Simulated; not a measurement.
# Mo4W: one candidate of a structure search, part 4 of 4

The task: take a trial cell of Mo4W to zero force and stress.

DFT PBE, scalar-relativistic, plane waves, PAW.

**6. Changing settings: basis.precision f64, occupations.method methfessel_paxton, occupations.width 0.2, eigensolver.kind davidson**

Input file input.yaml:

```yaml
crystal:
  lattice:
    - [1.5021735952, 0.8672803296, 10.4208883127]
    - [-1.5021735952, 0.8672803296, 10.4208883127]
    - [0.0, -1.7345606592, 10.4208883127]
  atoms:
    - { symbol: Mo, position: [0.099500399, 0.099500399, 0.099500399] }
    - { symbol: Mo, position: [0.6997245187, 0.6997245187, 0.6997245187] }
    - { symbol: Mo, position: [0.3002754813, 0.3002754813, 0.3002754813] }
    - { symbol: Mo, position: [0.900499601, 0.900499601, 0.900499601] }
    - { symbol: W, position: [0.5, 0.5, 0.5] }
basis:
  ecutwfc: 420
  precision: f64
kpoints:
  mp_grid: { grid: [12, 12, 12] }
hamiltonian:
  xc: pbe
scf:
  occupations: { method: methfessel_paxton, width: 0.2 }
  eigensolver: { kind: davidson }
output:
  forces: true
  eigenvalues: true
  stress: true
```

Started as:

```console
$ dft run input.yaml --threads 1 --pin off --max-ram 2560MiB --backend cpu --events-out ev --progress --plain --runs-dir out
```

Log, cut to the lines that bear on the results:

```text
Warning: RAYON_NUM_THREADS=1 ignored (pool sized by the plan → 1); use --threads N
[...]
Pseudopotentials: kind: paw
Pseudopotential: Mo, paw, valence charge 14, recommended cutoff 420 eV (normal), Mo.paw
Pseudopotential: W, paw, valence charge 14, recommended cutoff 420 eV (normal), W.paw
Functional definition: PBE
[...]
Crystal: 5 atoms, lattice volume = 81.458 Å³
[...]
  atom   2  Mo    -0.00000000    -0.00000000    -0.00073040
  atom   3  Mo     0.00000000     0.00000000     0.00073040
  atom   4  Mo     0.00000000    -0.00000000     0.00073467
  atom   5  W     -0.00000000     0.00000000     0.00000000
[...]
--- Stress (GPa, compression-positive) ---
       -0.013755       0.000000       0.000000
        0.000000      -0.013755      -0.000000
       -0.000000      -0.000000      -0.011600
  P = ⅓ Tr σ = -0.0130 GPa (-0.130 kbar)
--- Band table (eV; the first three rows and the last of 189) ---
[...]
```

It took 40 s on 1 thread of Intel Xeon Platinum 8375C at 2.90GHz (Ice Lake), shared host; peak memory 0.67 GiB.

| run | ending | energy change | pressure (GPa) | gap (eV) | force (eV/Å) | cycles | time |
| --- | --- | --- | --- | --- | --- | --- | --- |
| step 5 | converged | 0 | 0.0 | 0.00 | 0.00 | - | 2.5 min |
| variant | converged | -0.1 meV/atom (σ→0) | 0.0 | 0.00 | 0.00 | 7 | 40 s |

Changing the arithmetic precision, smearing and solver leaves the energy as it was (-0.1 meV/atom).

**7. What came out**

What follows sums up all 4 parts. Changes of volume or cell count from the first structure of part 1.

| quantity | value |
| --- | --- |
| symmetry at the end (tolerance 0.05 Å) | space group R-3m (No. 166) |
| conventional cell | a = 3.004 Å, b = 3.004 Å, c = 31.263 Å, α = 90.00°, β = 90.00°, γ = 120.00° |
| volume | 16.29 Å³/atom |
| energy over the elements | +0.38 eV/atom |
| gap on the mesh | none (metal) |

In words: The space group R-3m (No. 166) is kept, and the volume per atom shrinks by 8.8 % from the first guess. The formation energy is positive, so the separate elements lie lower. No finished test with a distortion of lower symmetry is shown, so the end may be a saddle point. The runs treat W without spin-orbit coupling. Other magnetic orders were not searched.
